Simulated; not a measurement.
# AcAs (rocksalt): from the first guess to the electronic structure, part 2 of 2

Task: find the zero-pressure cell of AcAs (rocksalt) and describe its electrons. The cell was built by placing the elements on the sites of a structure type; the runs don't test whether it is the stable form.

DFT r²SCAN, scalar-relativistic, plane waves, PAW (the target; the first runs use scalar-relativistic PBE). The steps go on from the part before.

## Step 11: The electronic structure

Contents of input.yaml:

```yaml
crystal:
  lattice:
    - [0.0, 3.2212378755, 3.2212378755]
    - [3.2212378755, 0.0, 3.2212378755]
    - [3.2212378755, 3.2212378755, 0.0]
  atoms:
    - { symbol: Ac, position: [0.5, 0.5, 0.5] }
    - { symbol: As, position: [0.0, 0.0, 0.0] }
basis:
  ecutwfc: 600
  ecutrho_ratio: 5
kpoints:
  mp_grid: { grid: [10, 10, 10] }
  band_path:
    path:
      - [[0.0, 0.0, 0.0], [0.5, 0.0, 0.5], [0.625, 0.25, 0.625]]
      - [[0.375, 0.375, 0.75], [0.0, 0.0, 0.0], [0.5, 0.5, 0.5], [0.5, 0.25, 0.75], [0.5, 0.0, 0.5]]
    npoints: 14
hamiltonian:
  xc: r2scan
scf:
  occupations: { method: gaussian, width: 0.05 }
  n_extra_bands: 12
output:
  forces: true
  stress: true
  eigenvalues: true
  populations: true
  hubbard: { sites: [{ species: Ac, l: f }] }
  dos: { projected: true, de: 0.02, nscf_kmesh: { grid: [15, 15, 15] } }
  bader: true
  write_density: true
  write_potential: true
  elf: true
  volumetric_format: npy
```

On the command line:

```
> dft run input.yaml --threads 2 --pin off --max-ram 3072MiB --backend cpu --events-out ev --progress --plain --runs-dir out
```

Standard output:

```text
Warning: RAYON_NUM_THREADS=2 ignored (pool sized by the plan → 2); use --threads N
Ac: projections on atomic orbitals take those of the free atom [Xe 4f14] 5d10 5f0 6s2 6p6 6d1 7s2, of charge +0.00 (hamiltonian.pseudopotentials.projection_atoms); the dataset's partial waves leave at most 8.6e-6 of an orbital's norm unspanned inside its sphere
scf.n_extra_bands = 12 over 18 filled bands (N_el = 36.0): the run solves 30 bands
Engine: dft, aarch64-unknown-linux-gnu
Pseudopotentials: kind: paw
Pseudopotential: Ac, paw, valence charge 21, recommended cutoff 590 eV (normal), Ac.paw
Pseudopotential: As, paw, valence charge 15, recommended cutoff 500 eV (meta_gga), As.paw
Functional definition: r2SCAN
  parameter k0 = 0.174
  parameter k1 = 0.065
  parameter a1 = 4.9479
  exchange = r2scan_x(k0 = k0, k1 = k1, a1 = a1)
  correlation = r2scan_c
Crystal: 2 atoms, lattice volume = 66.850 Å³
Basis set: ecut = 600 eV, 2229 PW (Γ), exchange–correlation on 180×180×180 points (64 copies of the dense FFT grid, shifted against one another)
Bands: 30, of which v1, the nominal top of the filled ones, is band 18 counted from 1 (17 counted from 0)
Symmetry: 48 space group operations
Space group: Fm-3m (ITA 225), of the structure as read, at distance tolerance 4.1e-5 Å
k-points: 47 of 1000
Non-local potential: Ac, projectors of the file, l = 0: 3, l = 1: 3, l = 2: 3, l = 3: 3
Non-local potential: As, projectors of the file, l = 0: 2, l = 1: 2, l = 2: 3, l = 3: 1
PAW form: soft (Blöchl's): semilocal exchange-correlation on the pseudo side does not see the compensation charge
PAW frozen core: Ac, regenerated for the run's functional (the file was generated under x = pbe(κ = 0.804, μ = 0.2195149727645171), c = pbe(β = 0.06672455060314922))
PAW frozen core: As, regenerated for the run's functional (the file was generated under x = pbe(κ = 0.804, μ = 0.2195149727645171), c = pbe(β = 0.06672455060314922))
PAW one-centre angular grid: Ac, 590 points (default); XC on 224 Gauss nodes
PAW one-centre angular grid: As, 590 points (default); XC on 160 Gauss nodes
Initial density: superposition of atomic densities (chi_scale 0.1, normalization cell, long waves kept (reshape's long-wave potential 0.00 eV rms))
Initial wavefunctions: pseudopotential atomic-orbital guess
Functional: x = r2scan, c = r2scan; τ floored in thin density (d = 2e-4 eV/Å³)
SCF iter   1: F=—  HF=-20910.991607 eV  |F-HF|=—  |Δ(HF+E_count)|=         —  Δρ=3.92e-2  dr2=1.30e0  dr2_τ=5.08e-3  ethr=3.10e-3  ⟨swp⟩=8.1  Hψ=8373  notcnv=0  defer=24
preconditioner: auto → none  [insulator: Δε(μ)=0.164 eV  Ē_g=13.660 eV  σ=0.050 eV  W_gap=0.66  n_scr=14 (ndim 8)  ℏωp=17.0 eV  f_vac=0.000  D(μ)=0.37/eV (n_scr^D=0)  ε∞_Penn≈2.5]
SCF iter   2: F=—  HF=-20910.872262 eV  |F-HF|=—  |Δ(HF+E_count)|=   1.19e-1  Δρ=1.83e-2  dr2=2.76e-1  dr2_τ=5.09e-3  ethr=3.10e-3  ⟨swp⟩=4.0  Hψ=2859  notcnv=0  defer=304
SCF iter   3: F=—  HF=-20910.852061 eV  |F-HF|=—  |Δ(HF+E_count)|=   2.02e-2  Δρ=9.18e-3  dr2=4.57e-2  dr2_τ=1.31e-3  ethr=7.66e-4  ⟨swp⟩=3.0  Hψ=1658  notcnv=0  defer=304
SCF iter   4: F=—  HF=-20910.862893 eV  |F-HF|=—  |Δ(HF+E_count)|=   1.08e-2  Δρ=3.75e-3  dr2=9.04e-3  dr2_τ=1.78e-4  ethr=1.27e-4  ⟨swp⟩=2.6  Hψ=1872  notcnv=0  defer=303
SCF iter   5: F=—  HF=-20910.862809 eV  |F-HF|=—  |Δ(HF+E_count)|=   8.42e-5  Δρ=8.62e-4  dr2=5.56e-4  dr2_τ=1.41e-5  ethr=2.51e-5  ⟨swp⟩=3.0  Hψ=2204  notcnv=0  defer=303
SCF iter   6: F=—  HF=-20910.862853 eV  |F-HF|=—  |Δ(HF+E_count)|=   4.45e-5  Δρ=1.19e-4  dr2=7.25e-6  dr2_τ=2.77e-7  ethr=1.55e-6  ⟨swp⟩=2.2  Hψ=1744  notcnv=0  defer=303
SCF iter   7: F=—  HF=-20910.862863 eV  |F-HF|=—  |Δ(HF+E_count)|=   9.72e-6  Δρ=8.04e-6  dr2=1.82e-8  dr2_τ=1.85e-9  ethr=2.78e-10  ⟨swp⟩=16.7  Hψ=13680  notcnv=0
SCF iter   8: F=-20910.862863 eV  HF=-20910.862863 eV  |F-HF|=4.72e-9  |Δ(HF+E_count)|=   8.62e-9  Δρ=2.54e-6  dr2=9.17e-9  dr2_τ=1.39e-10  ethr=5.06e-11  ⟨swp⟩=6.7  Hψ=7020  notcnv=0
SCF 1 converged in 8 iterations: F = -20910.862863 eV  dr2 = 9.17e-9
NSCF: frozen V_eff on 86 k-points
NSCF: frozen V_eff on 120 k-points
SCF converged after 8 iterations
Free energy (F): -20910.862863 eV
Harris-Foulkes:  -20910.862863 eV  (|F-HF|=4.72e-9)
Internal energy: -20910.862863 eV  (E = F + TS)
E sigma→0 (E₀):  -20910.862863 eV
Fermi energy:    10.920512 eV
--- Per-component energies (eV) ---
  E_band       = -897.901582
  E_kinetic    = 498.774119
  E_local      = -5155.244267  (includes V_loc(G=0)·N_el)
  E_nonlocal   = -42.392778
  E_hartree    = 2168.786909
  E_xc         = -679.070397
  E_vxc        = -334.774649  (∫ρ·V_xc dr)
  E_paw        = -13520.872210  (= ΣΔE_a)
  E_vpaw       = -221.838019  (= ΣTr[D̂ρ^β])
  E_aug_tail   = 0.000610  (compensation charges beyond the density's cutoff)
  E_vtau       = 20.000987  (kinetic-family band-sum trace: ∫τ·v_τ [+ j·A + Jᵃ·Aᵃ] dr)
  E_ewald      = -4179.712437
  E_core_change = -1.132412  (= ΣΔE_core)
  E_smearing   = -0.000000  (= −TS)
  E_closure    = -0.000000  (closes the sum)
  Σ components = -20910.862863   (vs F -20910.862863, Δ=0.00e0)
--- Forces (eV/Å), atoms counted from 1 ---
  atom   1  Ac     0.00000000    -0.00000000     0.00000000
  atom   2  As    -0.00000000    -0.00000000    -0.00000000
  max |Σ_I F_I| component: 2.67e-28 eV/Å
--- Stress (GPa, compression-positive) ---
        0.000032       0.000000      -0.000000
        0.000000       0.000032       0.000000
       -0.000000       0.000000       0.000032
  P = ⅓ Tr σ = 0.0000 GPa (0.000 kbar)
--- Band table (eV; the first three rows and the last of 47) ---
  k-point 0: bands = ["-64.5793", "-64.5793", "-64.5793", "-64.5624", "-64.5624", "-24.8128", "-23.6409", "-23.6409", "-23.6308", "-23.6308", "-23.6308", "-3.9957", "-3.9957", "-3.9957", "0.6280", "10.7483", "10.7483", "10.7483", "12.9621", "12.9621", "12.9621", "13.6806", "14.0013", "14.0013", "15.3899", "17.7113", "17.7113", "17.7113", "18.5794", "18.5794"]
  k-point 1: bands = ["-64.5793", "-64.5793", "-64.5793", "-64.5624", "-64.5624", "-24.8109", "-23.6409", "-23.6409", "-23.6307", "-23.6307", "-23.6307", "-4.0735", "-3.9990", "-3.9990", "0.7627", "10.2060", "10.4892", "10.4892", "12.9750", "13.1207", "13.1207", "14.2817", "14.3904", "14.3904", "15.6941", "17.6802", "17.6802", "17.7164", "18.5164", "18.5911"]
  k-point 2: bands = ["-64.5793", "-64.5793", "-64.5793", "-64.5624", "-64.5624", "-24.8060", "-23.6410", "-23.6410", "-23.6307", "-23.6307", "-23.6307", "-4.2620", "-4.0074", "-4.0074", "1.1082", "9.2457", "9.9833", "9.9833", "13.0380", "13.5422", "13.5422", "15.2935", "15.2935", "15.5445", "16.3578", "17.5548", "17.5548", "17.7298", "18.2627", "18.6608"]
  k-point 46: bands = ["-64.5793", "-64.5793", "-64.5793", "-64.5624", "-64.5624", "-24.7910", "-23.6409", "-23.6364", "-23.6307", "-23.6305", "-23.6303", "-4.3499", "-4.2677", "-4.2393", "1.3535", "9.0583", "9.7841", "9.8675", "12.9821", "14.3763", "15.6386", "16.2325", "16.7448", "16.8711", "16.9821", "17.4257", "17.6993", "17.7675", "17.7965", "18.0428"]
--- Löwdin populations: 2 sites ---
  site symbol       q [e]
     0     Ac     20.6025
     1     As     15.3768
  spilling = 0.000576 (of n_electrons = 36.000000)
--- Bader charges: 2 sites ---
  site symbol  charge [e]  shift [e]
     0     Ac      1.8536     0.0000
     1     As     -1.8536     0.0000
  estimated error of the sums over rays = 3.5e-4 e
--- Occupation matrices: 1 shell (Löwdin-built; ε = 2.00e-2, provisional) ---
  Ac0 f_5F: site group Oh (m-3m)
  Ac0 f_5F -      Tr n = 0.2019  λ = 0.007 0.024 0.024 0.024 0.041 0.041 0.041  [7× z3 0.14 (T1u 0.43) T1u(0.43)]
  Tr n, λ and their labels are of the run-group-symmetrised matrices; stabiliser: 96 of 96 elements of G0×{1,Θ} (closed), max defect 1.8e-16 at τ = 4.2e-3
```

Wall time 35 s (2 threads of Arm Neoverse V1, shared host); peak memory 0.92 GiB.

In short: volume 33.425 Å³/atom, pressure 0.00 GPa, gap on the mesh 0.34 eV.

From the band file, the three levels under and over the Fermi level at the path's corners (eV, zero at the valence-band top):

| point | filled | empty |
| --- | --- | --- |
| Γ | 0.00 0.00 0.00 | 2.21 2.21 2.21 |
| X | -0.91 -0.21 -0.21 | 0.34 4.54 4.87 |
| U | -1.70 -0.98 -0.94 | 1.74 4.68 4.86 |
| K | -1.70 -0.98 -0.94 | 1.74 4.68 4.86 |
| L | -3.20 -1.63 -1.63 | 3.66 5.02 5.05 |
| W | -1.82 -0.94 -0.94 | 2.92 2.92 4.93 |

Highest filled and lowest empty level along the path:

| distance (1/Å) | highest filled (eV) | lowest empty (eV) |
| --- | --- | --- |
| 0.00 | 0.00 | 2.21 |
| 0.21 | -0.14 | 1.85 |
| 0.42 | -0.29 | 1.22 |
| 0.63 | -0.30 | 0.70 |
| 0.84 | -0.23 | 0.40 |
| 1.00 | -0.22 | 0.36 |
| 1.07 | -0.30 | 0.56 |
| 1.15 | -0.45 | 0.85 |
| 1.22 | -0.66 | 1.19 |
| 1.30 | -0.87 | 1.59 |
| 1.39 | -0.99 | 2.23 |
| 1.62 | -0.94 | 3.44 |
| 1.84 | -0.70 | 2.70 |
| 2.06 | -0.31 | 2.28 |
| 2.28 | -0.02 | 2.21 |
| 2.48 | -0.14 | 2.23 |
| 2.66 | -0.65 | 2.26 |
| 2.84 | -1.17 | 2.53 |
| 3.02 | -1.51 | 3.12 |
| 3.20 | -1.63 | 3.66 |
| 3.35 | -1.55 | 3.50 |
| 3.49 | -1.34 | 3.20 |
| 3.64 | -1.11 | 3.00 |
| 3.79 | -0.97 | 2.93 |
| 3.92 | -0.93 | 2.67 |
| 4.03 | -0.84 | 1.95 |
| 4.13 | -0.69 | 1.31 |
| 4.24 | -0.47 | 0.76 |
| 4.34 | -0.24 | 0.38 |

The density of states, summed over windows 1 eV wide (valence-band top at zero):

| from | to | total | Ac 6d | As 4p | Ac 5f |
| --- | --- | --- | --- | --- | --- |
| -7 | -6 | 0.00 | 0.00 | 0.00 | 0.00 |
| -6 | -5 | 0.00 | 0.00 | 0.00 | 0.00 |
| -5 | -4 | 0.00 | 0.00 | 0.00 | 0.00 |
| -4 | -3 | 0.05 | 0.01 | 0.02 | 0.00 |
| -3 | -2 | 1.30 | 0.30 | 0.71 | 0.05 |
| -2 | -1 | 2.87 | 0.79 | 1.81 | 0.10 |
| -1 | 0 | 1.78 | 0.39 | 1.18 | 0.14 |
| 0 | 1 | 0.12 | 0.10 | 0.01 | 0.01 |
| 1 | 2 | 0.63 | 0.47 | 0.06 | 0.08 |
| 2 | 3 | 1.22 | 0.82 | 0.09 | 0.23 |
| 3 | 4 | 1.67 | 1.04 | 0.07 | 0.36 |

Below -7 eV the file holds 2.0 more states, down to its end at -10 eV.


Axes a, b and c in the maps are those of this run's conventional cell (a, b, c = 6.442, 6.442, 6.442 Å).

Density in a lattice plane of the grid's cell (edges 6.44 and 6.44 Å, at 0.000 of the third edge), which holds Ac and As.

Ten even steps from '0' (-0.76 e/Å³) to '9' (33.91 e/Å³):
```
531000000012421000000013
000000000000110000000000
000000000000000000000000
000000000000000000000000
000000000000000000000000
000000000000000000000000
000000000000000000000000
100000000000000000000001
421000000013531000000012
942000000016961000000024
421000000013531000000012
110000000000000000000000
000000000000000000000000
000000000000000000000000
000000000000000000000000
000000000000000000000000
000000000000000000000000
000000000001100000000000
531000000012421000000013
961000000024942000000016
```
Columns run along the first of these edges and rows up along the second, over one cell in 24 and 20 even steps from the bottom left corner. Atoms in the plane (fractional): Ac at (0.00, 0.50), Ac at (0.50, 0.00), As at (0.00, 0.00), As at (0.50, 0.50).

ELF in the same plane.

Values, 12 rows by 12 columns:
```
0.41 0.62 0.72 0.21 0.52 0.64 0.33 0.64 0.52 0.21 0.72 0.62
0.70 0.72 0.64 0.15 0.14 0.52 0.62 0.52 0.14 0.15 0.64 0.72
0.24 0.21 0.15 0.08 0.15 0.21 0.24 0.21 0.15 0.08 0.15 0.21
0.62 0.52 0.14 0.15 0.64 0.72 0.70 0.72 0.64 0.15 0.14 0.52
0.33 0.64 0.52 0.21 0.72 0.62 0.41 0.62 0.72 0.21 0.52 0.64
0.02 0.33 0.62 0.24 0.70 0.41 0.29 0.41 0.70 0.24 0.62 0.33
0.33 0.64 0.52 0.21 0.72 0.62 0.41 0.62 0.72 0.21 0.52 0.64
0.62 0.52 0.14 0.15 0.64 0.72 0.70 0.72 0.64 0.15 0.14 0.52
0.24 0.21 0.15 0.08 0.15 0.21 0.24 0.21 0.15 0.08 0.15 0.21
0.70 0.72 0.64 0.15 0.14 0.52 0.62 0.52 0.14 0.15 0.64 0.72
0.41 0.62 0.72 0.21 0.52 0.64 0.33 0.64 0.52 0.21 0.72 0.62
0.29 0.41 0.70 0.24 0.62 0.33 0.02 0.33 0.62 0.24 0.70 0.41
```
Columns run along the first of these edges and rows up along the second, over one cell in 12 and 12 even steps from the bottom left corner. Atoms in the plane (fractional): Ac at (0.00, 0.50), Ac at (0.50, 0.00), As at (0.00, 0.00), As at (0.50, 0.50).

Both are smooth fields of the valence electrons: close to the nuclei they are not physical.

Maxima of ELF outside the ion cores: 0.76 beside As, off the lines to its neighbours, 1.3 Å from As.

## Step 12: Outcome

This closing draws on all 2 parts. Changes of volume or cell count from the first structure of part 1.

| quantity | value |
| --- | --- |
| space group | Fm-3m (No. 225) |
| conventional cell | a = 6.442 Å, b = 6.442 Å, c = 6.442 Å, α = 90.00°, β = 90.00°, γ = 90.00° |
| volume | 33.425 Å³/atom |
| pressure | 0.00 GPa |
| gap | 0.34 eV on the path, indirect |
| Bader charges | Ac +1.85; As -1.85 e |
| highest ELF outside the cores | 0.76, about 1.3 Å from As |

From the first run shown, the volume went from 40.01 to 33.42 Å³/atom (-16.5 %) in 8 runs, where the pressure is zero within 0.01 GPa. It has an indirect gap of 0.34 eV on the path (valence top at Γ, conduction bottom at X); the top 0.5 eV of the valence band is led by As 4p (70 % of the projected weight), the lowest 1.5 eV of the conduction band by Ac 6d (78 % of the projected weight). It is the Kohn-Sham gap of a semilocal functional; such gaps usually fall short of measured ones. By Bader's charges (1.9 e at most) the bonding is polar. Ac gives up the most charge, +1.85 e by Bader's partition. Spin–orbit coupling is left out, though the cell holds Ac; in elements this heavy it can shift levels and gaps by tenths of an eV.
